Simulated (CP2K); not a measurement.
# A workflow on GaClF2 (SMILES [F][Ga]([F])[Cl])

We compute a geometry optimisation (singlet GaClF2, PM6), then energy and gradient (doublet [GaClF2]+, PM6), then a geometry optimisation (doublet [GaClF2]+, PM6), then energy and forces (singlet GaClF2, PM6) of ClF2Ga. 

The results are computed with CP2K 2026.2.

## Step 1: The molecule

The species is GaClF2 (4 atoms), meant as a singlet with charge 0. SMILES: `[F][Ga]([F])[Cl]`. The shape comes from GFN2-xTB, which is rough for such elements, and wasn't checked as a minimum. The run starts from this shape.

Bond lengths: F1–Ga2 1.748 Å, Ga2–F3 1.750 Å, Ga2–Cl4 2.068 Å. Angles: F1–Ga2–F3 108.4°, F1–Ga2–Cl4 125.8°, F3–Ga2–Cl4 125.8°.

## Step 2: A geometry optimisation at PM6 (run 1)

job.inp reads:

```
&GLOBAL
 PROJECT job
 RUN_TYPE GEO_OPT
 PRINT_LEVEL LOW
&END GLOBAL

&FORCE_EVAL
 METHOD QUICKSTEP
 &DFT
  CHARGE 0
  MULTIPLICITY 1
  &QS
   METHOD PM6
   EPS_DEFAULT 1.0E-10
   &SE
    &COULOMB
     CUTOFF [angstrom] 50
     RC_RANGE [angstrom] 0
    &END COULOMB
    &EXCHANGE
     CUTOFF [angstrom] 50
     RC_RANGE [angstrom] 0
    &END EXCHANGE
   &END SE
  &END QS
  &POISSON
   PERIODIC NONE
   POISSON_SOLVER ANALYTIC
  &END POISSON
  &SCF
   SCF_GUESS ATOMIC
   EPS_SCF 1.0E-06
   MAX_SCF 80
   ADDED_MOS 2
   &DIAGONALIZATION
    ALGORITHM STANDARD
   &END DIAGONALIZATION
   &MIXING
    METHOD DIRECT_P_MIXING
    ALPHA 0.4
   &END MIXING
  &END SCF
  &PRINT
   &MOMENTS
    PERIODIC F
    REFERENCE COM
    MAX_MOMENT 1
   &END MOMENTS
   &MULLIKEN OFF
   &END MULLIKEN
   &HIRSHFELD OFF
   &END HIRSHFELD
  &END PRINT
 &END DFT
 &SUBSYS
  &CELL
   ABC [angstrom] 14.5 13.7 15
   PERIODIC NONE
  &END CELL
  &COORD
   F      6.010145     6.117200     9.001960
   Ga     6.853005     6.604200     7.550320
   F      8.489855     5.990090     7.628640
   Cl     6.049575     7.709910     5.998040
  &END COORD
 &END SUBSYS
&END FORCE_EVAL

&MOTION
 &GEO_OPT
  OPTIMIZER LBFGS
  MAX_ITER 100
  MAX_FORCE 4.5E-04
  RMS_FORCE 3.0E-04
 &END GEO_OPT
 &PRINT
  &TRAJECTORY
   &EACH
    GEO_OPT 1
   &END EACH
  &END TRAJECTORY
  &FORCES ON
   &EACH
    GEO_OPT 1
   &END EACH
  &END FORCES
  &RESTART OFF
  &END RESTART
  &RESTART_HISTORY OFF
  &END RESTART_HISTORY
 &END PRINT
&END MOTION
```

Started as:

```bash
$ OMP_NUM_THREADS=1 cp2k.psmp -i job.inp -o job.out
```

The log of the run:

```text
CP2K| version string:                                       CP2K version 2026.2
[...]
 GLOBAL| Method name                                                        CP2K
[...]
 GLOBAL| Run type                                                        GEO_OPT
[...]
                             - Atoms:                                          4
[...]
                             - Spherical basis functions:                     21
[...]
 Number of electrons:                                                         24
[...]
     1 P_Mix/Diag. 0.40E+00    0.0     0.60139467       -43.7846880029 -4.38E+01
[...]
  *** SCF run converged in    18 steps ***
[...]
 ENERGY| Total FORCE_EVAL ( QS ) energy [hartree]            -46.269724305613622
[...]
 OPT| Step number                                                              1
[...]
 OPT| Total energy [hartree]                                      -46.2701880412
[...]
 OPT| Step number                                                              7
[...]
 OPT| Total energy [hartree]                                      -46.2710320746
[...]
 OPT| Step number                                                              8
[...]
 OPT| Total energy [hartree]                                      -46.2710322018
[...]
 ***                    GEOMETRY OPTIMIZATION COMPLETED                      ***
[...]
    10 DIIS/Diag.  0.13E-06    0.0     0.00000028       -46.2710322018 -5.84E-12
  *** SCF run converged in    10 steps ***
  Core-core repulsion energy [eV]:                           1035.14889623208205
  Core Hamiltonian energy [eV]:                             -2086.38901716788496
  Two-electron integral energy [eV]:                         -415.71739549265868
  Electronic energy [eV]:                                   -2294.24771491421416
  Total energy [eV]:                                        -1259.09881868213233
  Atomic reference energy [eV]:                              1252.14259520322048
  Heat of formation [kcal/mol]:                              -160.41433697442369
[...]
 SE_DIPOLE| Moment [Debye]          0.49253657      -0.67970461       0.94988410
 SE_DIPOLE| Derivative [a.u.]       0.00000000       0.00000000       0.00000000
 ENERGY| Total FORCE_EVAL ( QS ) energy [hartree]            -46.271032201795414
[...]
```

Run time: 0.66 s. Hardware: 1 thread of Arm Neoverse N1, shared host; peak memory 0.14 GiB.

Steps, from the record of the run:

```tsv
step	energy from the first frame kept (eV)	largest force (eV/Å)
1	0.0000	0.1850
2	-0.0019	0.1875
3	-0.0106	0.3204
4	-0.0193	0.2743
5	-0.0219	0.2999
6	-0.0226	0.1763
7	-0.0230	0.0112
8	-0.0230	0.0035
9	-0.0230	0.0035
```

After the run. Bond lengths: F1–Ga2 1.732 Å, Ga2–F3 1.732 Å, Ga2–Cl4 2.079 Å. Angles: F1–Ga2–F3 117.7°, F1–Ga2–Cl4 121.1°, F3–Ga2–Cl4 121.1°.

## Step 3: The doublet cation: energy and gradient at PM6 (run 2)

calc.inp reads:

```
&FORCE_EVAL
    METHOD QS
    &DFT
        CHARGE 1
        MULTIPLICITY 2
        LSD T
        ! Quickstep
        &QS
            METHOD PM6
            EPS_DEFAULT 1.0E-10
            &SE
                &COULOMB
                    CUTOFF [angstrom] 50
                    RC_RANGE [angstrom] 0
                &END
                &EXCHANGE
                    CUTOFF [angstrom] 50
                    RC_RANGE [angstrom] 0
                &END
            &END
        &END
        ! cluster boundary conditions
        &POISSON
            PERIODIC NONE
            POISSON_SOLVER ANALYTIC
        &END
        ! SCF settings
        &SCF
            SCF_GUESS ATOMIC
            EPS_SCF 1.0E-06
            MAX_SCF 100
            ADDED_MOS 4
            &DIAGONALIZATION
                ALGORITHM STANDARD
            &END
            &MIXING
                METHOD DIRECT_P_MIXING
                ALPHA 0.4
            &END
        &END
        &PRINT
            &MOMENTS
                PERIODIC F
                REFERENCE COM
                MAX_MOMENT 1
            &END
            &MO ON
                ENERGIES T
                OCCUPATION_NUMBERS T
                NDIGITS 6
                &EACH
                    QS_SCF 0
                &END
                ADD_LAST NUMERIC
            &END
            &HIRSHFELD OFF
            &END
        &END
    &END
    ! atoms, cell and kinds
    &SUBSYS
        &CELL
            ABC [angstrom] 14.6 13.7 14.9
            PERIODIC NONE
        &END
        &COORD
            F      6.004931     6.152295     8.923980
            Ga     6.952376     6.566089     7.534876
            F      8.595069     6.020342     7.488020
            Cl     6.145316     7.679658     5.976020
        &END
    &END
    ! extra output
    &PRINT
        &FORCES ON
        &END
    &END
&END

&GLOBAL
    PROJECT_NAME calc
    RUN_TYPE ENERGY_FORCE
    PRINT_LEVEL MEDIUM
&END
```

Started as:

```bash
$ OMP_NUM_THREADS=1 cp2k.psmp calc.inp > calc.out
```

The log of the run:

```text
CP2K| version string:                                       CP2K version 2026.2
[...]
 GLOBAL| Method name                                                        CP2K
[...]
 GLOBAL| Run type                                                   ENERGY_FORCE
[...]
                             - Atoms:                                          4
[...]
                             - Spherical basis functions:                     21
[...]
 Number of electrons:                                                         12
[...]
     1 P_Mix/Diag. 0.40E+00    0.0     0.64396205       -43.9499291590 -4.39E+01
[...]
    19 DIIS/Diag.  0.19E-06    0.0     0.00000071       -45.8334076639 -2.25E-11
  *** SCF run converged in    19 steps ***
  Core-core repulsion energy [eV]:                           1035.14880408861654
  Core Hamiltonian energy [eV]:                             -2012.66445334227296
  Two-electron integral energy [eV]:                         -539.34960028734963
  Electronic energy [eV]:                                   -2282.33925348594767
  Total energy [eV]:                                        -1247.19044939733135
  Atomic reference energy [eV]:                              1252.14259520322048
  Heat of formation [kcal/mol]:                               114.19920427522355
[...]
 SE_DIPOLE| Moment [Debye]          2.46255315      -3.39787161       4.75500714
 SE_DIPOLE| Derivative [a.u.]       0.00000000       0.00000000       0.00000000
 ENERGY| Total FORCE_EVAL ( QS ) energy [hartree]            -45.833407663934842
 FORCES| Atomic forces [hartree/bohr]
 FORCES|   Atom     x               y               z               |f|
 FORCES|      1 -4.00204585E-03  2.77956882E-03 -2.59208933E-03   5.51917574E-03
 FORCES|      2  1.88995425E-02 -2.60879789E-02  3.65056818E-02   4.86871662E-02
 FORCES|      3  1.34607012E-04  2.56681047E-03 -4.88165464E-03   5.51699076E-03
 FORCES|      4 -1.50321036E-02  2.07415996E-02 -2.90319379E-02   3.87173283E-02
 FORCES| Sum     8.32667268E-17 -1.11022302E-16  0.00000000E+00
 FORCES| Total atomic force                                       1.38777878E-16
[...]
```

Wall time 0.42 s (1 thread of Arm Neoverse N1, shared host); peak memory 0.14 GiB.

## Step 4: The doublet cation: a structure relaxation at PM6 (run 3)

gas.inp reads:

```
&FORCE_EVAL
  METHOD Quickstep
  &DFT
    CHARGE 1
    MULTIPLICITY 2
    SPIN_POLARIZED T
    &QS
      METHOD PM6
      EPS_DEFAULT 1.0E-10
      &SE
        &COULOMB
          CUTOFF [angstrom] 50
          RC_RANGE [angstrom] 0
        &END
        &EXCHANGE
          CUTOFF [angstrom] 50
          RC_RANGE [angstrom] 0
        &END
      &END
    &END
    ! no periodic images
    &POISSON
      PERIODIC NONE
      POISSON_SOLVER ANALYTIC
    &END
    &SCF
      SCF_GUESS ATOMIC
      EPS_SCF 1.0E-06
      MAX_SCF 100
      ADDED_MOS 4
      &DIAGONALIZATION
        ALGORITHM STANDARD
      &END
      &MIXING
        METHOD DIRECT_P_MIXING
        ALPHA 0.4
      &END
    &END
    &PRINT
      &MOMENTS
        PERIODIC F
        REFERENCE COM
        MAX_MOMENT 1
      &END
      &MULLIKEN OFF
      &END
      &HIRSHFELD OFF
      &END
    &END
  &END
  ! atoms, cell and kinds
  &SUBSYS
    &CELL
      ABC [angstrom] 14.6 13.7 14.9
      PERIODIC NONE
    &END
    &COORD
      F      6.004931     6.152295     8.923980
      Ga     6.952376     6.566089     7.534876
      F      8.595069     6.020342     7.488020
      Cl     6.145316     7.679658     5.976020
    &END
  &END
&END
! ionic moves
&MOTION
  &GEO_OPT
    OPTIMIZER LBFGS
    MAX_ITER 100
    MAX_FORCE 4.5E-04
    RMS_FORCE 3.0E-04
  &END
  ! extra output
  &PRINT
    &TRAJECTORY
      &EACH
        GEO_OPT 1
      &END
    &END
    &FORCES ON
      &EACH
        GEO_OPT 1
      &END
    &END
    &RESTART OFF
    &END
    &RESTART_HISTORY OFF
    &END
  &END
&END
&GLOBAL
  PROJECT gas
  RUN_TYPE GEO_OPT
  PRINT_LEVEL LOW
&END
```

Started as:

```bash
$ OMP_NUM_THREADS=1 cp2k.psmp -i gas.inp > gas.out 2>&1
```

The log of the run:

```text
CP2K| version string:                                       CP2K version 2026.2
[...]
 GLOBAL| Method name                                                        CP2K
[...]
 GLOBAL| Run type                                                        GEO_OPT
[...]
                             - Atoms:                                          4
[...]
                             - Spherical basis functions:                     21
[...]
 Number of electrons:                                                         12
[...]
     1 P_Mix/Diag. 0.40E+00    0.0     0.64396205       -43.9499291590 -4.39E+01
[...]
  *** SCF run converged in    19 steps ***
[...]
 ENERGY| Total FORCE_EVAL ( QS ) energy [hartree]            -45.833407663934842
[...]
 OPT| Step number                                                              1
[...]
 OPT| Total energy [hartree]                                      -45.8382626073
[...]
 OPT| Step number                                                             10
[...]
 OPT| Total energy [hartree]                                      -45.8420292167
[...]
 OPT| Step number                                                             11
[...]
 OPT| Total energy [hartree]                                      -45.8420294775
[...]
 ***                    GEOMETRY OPTIMIZATION COMPLETED                      ***
[...]
     9 DIIS/Diag.  0.12E-06    0.0     0.00000029       -45.8420294775 -4.05E-11
  *** SCF run converged in     9 steps ***
  Core-core repulsion energy [eV]:                           1020.50326227932339
  Core Hamiltonian energy [eV]:                             -2015.31606125822282
  Two-electron integral energy [eV]:                         -505.22452379534371
  Electronic energy [eV]:                                   -2267.92832315589476
  Total energy [eV]:                                        -1247.42506087657125
  Atomic reference energy [eV]:                              1252.14259520322048
  Heat of formation [kcal/mol]:                               108.78893460764364
[...]
 SE_DIPOLE| Moment [Debye]          1.82216977      -2.51301112       3.51668356
 SE_DIPOLE| Derivative [a.u.]       0.00000000       0.00000000       0.00000000
 ENERGY| Total FORCE_EVAL ( QS ) energy [hartree]            -45.842029477527561
[...]
```

It took 1 s on 1 thread of Arm Neoverse N1, shared host; peak memory 0.14 GiB.

The path in brief:

```tsv
step	energy from the first frame kept (eV)	largest force (eV/Å)
1	0.0000	1.0529
2	-0.0320	0.4078
3	-0.0433	0.2440
4	-0.0558	0.3242
5	-0.0791	0.4979
6	-0.0825	1.1859
7	-0.0992	0.3404
8	-0.1019	0.1189
9	-0.1025	0.0420
10	-0.1025	0.0121
11	-0.1025	0.0012
12	-0.1025	0.0012
```

After the run. Bond lengths: F1–Ga2 1.722 Å, Ga2–F3 1.722 Å, Ga2–Cl4 2.232 Å. Angles: F1–Ga2–F3 141.1°, F1–Ga2–Cl4 109.5°, F3–Ga2–Cl4 109.4°.

## Step 5: Energy and forces at PM6 (run 4)

qs.inp reads:

```
&GLOBAL
   PROJECT_NAME qs
   RUN_TYPE ENERGY_FORCE
   PRINT_LEVEL MEDIUM
&END GLOBAL
&FORCE_EVAL
   METHOD QUICKSTEP
   &DFT
      CHARGE 0
      MULTIPLICITY 1
      &QS
         METHOD PM6
         EPS_DEFAULT 1.0E-10
         &SE
            &COULOMB
               CUTOFF [angstrom] 50
               RC_RANGE [angstrom] 0
            &END COULOMB
            &EXCHANGE
               CUTOFF [angstrom] 50
               RC_RANGE [angstrom] 0
            &END EXCHANGE
         &END SE
      &END QS
      &POISSON
         PERIODIC NONE
         POISSON_SOLVER ANALYTIC
      &END POISSON
      &SCF
         SCF_GUESS ATOMIC
         EPS_SCF 1.0E-06
         MAX_SCF 80
         ADDED_MOS 2
         &DIAGONALIZATION
            ALGORITHM STANDARD
         &END DIAGONALIZATION
         &MIXING
            METHOD DIRECT_P_MIXING
            ALPHA 0.4
         &END MIXING
      &END SCF
      &PRINT
         &MOMENTS
            PERIODIC F
            REFERENCE COM
            MAX_MOMENT 1
         &END MOMENTS
         &MO ON
            ENERGIES T
            OCCUPATION_NUMBERS T
            NDIGITS 6
            &EACH
               QS_SCF 0
            &END EACH
            ADD_LAST NUMERIC
         &END MO
         &HIRSHFELD OFF
         &END HIRSHFELD
      &END PRINT
   &END DFT
   &SUBSYS
      &CELL
         ABC [angstrom] 14.8 13.6 14.9
         PERIODIC NONE
      &END CELL
      &COORD
         F      5.980982     6.156694     8.895266
         Ga     7.177253     6.391649     7.678526
         F      8.819018     6.012403     7.321329
         Cl     6.310598     7.587597     6.004734
      &END COORD
   &END SUBSYS
   &PRINT
      &FORCES ON
      &END FORCES
   &END PRINT
&END FORCE_EVAL
```

Started as:

```bash
$ OMP_NUM_THREADS=1 cp2k.psmp qs.inp > qs.out
```

The log of the run:

```text
CP2K| version string:                                       CP2K version 2026.2
[...]
 GLOBAL| Method name                                                        CP2K
[...]
 GLOBAL| Run type                                                   ENERGY_FORCE
[...]
                             - Atoms:                                          4
[...]
                             - Spherical basis functions:                     21
[...]
 Number of electrons:                                                         24
[...]
     1 P_Mix/Diag. 0.40E+00    0.0     0.61147172       -43.8147152984 -4.38E+01
[...]
    19 DIIS/Diag.  0.34E-06    0.0     0.00000090       -46.2590114529 -1.31E-11
  *** SCF run converged in    19 steps ***
  Core-core repulsion energy [eV]:                           1020.50326102651331
  Core Hamiltonian energy [eV]:                             -2082.66541565695570
  Two-electron integral energy [eV]:                         -393.21912567708216
  Electronic energy [eV]:                                   -2279.27497849549718
  Total energy [eV]:                                        -1258.77171746898352
  Atomic reference energy [eV]:                              1252.14259520322048
  Heat of formation [kcal/mol]:                              -152.87120320509368
[...]
 SE_DIPOLE| Moment [Debye]         -0.41323854       0.57144934      -0.80006567
 SE_DIPOLE| Derivative [a.u.]       0.00000000       0.00000000       0.00000000
 ENERGY| Total FORCE_EVAL ( QS ) energy [hartree]            -46.259011452874844
 FORCES| Atomic forces [hartree/bohr]
 FORCES|   Atom     x               y               z               |f|
 FORCES|      1  2.75317848E-03 -4.14338665E-03  5.95990860E-03   7.76325674E-03
 FORCES|      2 -2.28377882E-02  3.15356186E-02 -4.41421873E-02   5.88607893E-02
 FORCES|      3  3.26166925E-03 -4.17024047E-03  5.67977856E-03   7.76461695E-03
 FORCES|      4  1.68229405E-02 -2.32219915E-02  3.25025001E-02   4.33437969E-02
 FORCES| Sum    -2.77555756E-16  1.11022302E-16 -4.71844785E-16
 FORCES| Total atomic force                                       5.58570184E-16
[...]
```

Wall time 0.4 s (1 thread of Arm Neoverse N1, shared host); peak memory 0.14 GiB.

## Step 6: What came out

| quantity | value |
| --- | --- |
| run 1, PM6: total energy at the end | -46.27103 Eh |
| run 1, PM6: dipole moment | 1.27 D |
| run 1, PM6: heat of formation | -160.4 kcal/mol |
| doublet cation, run 2: total energy | -45.83341 Eh |
| doublet cation, run 2: HOMO energy (highest over α and β) | -18.98 eV |
| doublet cation, run 2: LUMO energy (lowest over α and β) | -11.56 eV |
| doublet cation, run 2: heat of formation at this unrelaxed shape | 114.2 kcal/mol |
| doublet cation, run 2: largest force on an atom | 2.504 eV/Å |
| doublet cation, run 3: total energy at the end | -45.84203 Eh |
| doublet cation, run 3: heat of formation | 108.8 kcal/mol |
| run 4, PM6: total energy | -46.25901 Eh |
| run 4, PM6: dipole moment | 1.07 D |
| run 4, PM6: HOMO energy | -11.70 eV |
| run 4, PM6: LUMO energy | -2.52 eV |
| run 4, PM6: HOMO–LUMO gap | 9.18 eV |
| run 4, PM6: heat of formation at this unrelaxed shape | -152.9 kcal/mol |
| run 4, PM6: largest force on an atom | 3.027 eV/Å |
| adiabatic ionisation energy (to the doublet cation, no zero-point term) | 11.674 eV |

In words: The adiabatic ionisation energy (to the doublet cation, no zero-point term) is 11.67 eV (269 kcal/mol). The largest force (run 4, PM6) is 3.03 eV/Å: the shape isn't a stationary point for this species at this level. The optimisation (run 1, PM6) took 8 steps. The optimisation (doublet cation, run 3) took 11 steps. Mulliken charges (run 4, PM6) run from -0.21 on F3 to +0.61 on Ga2.
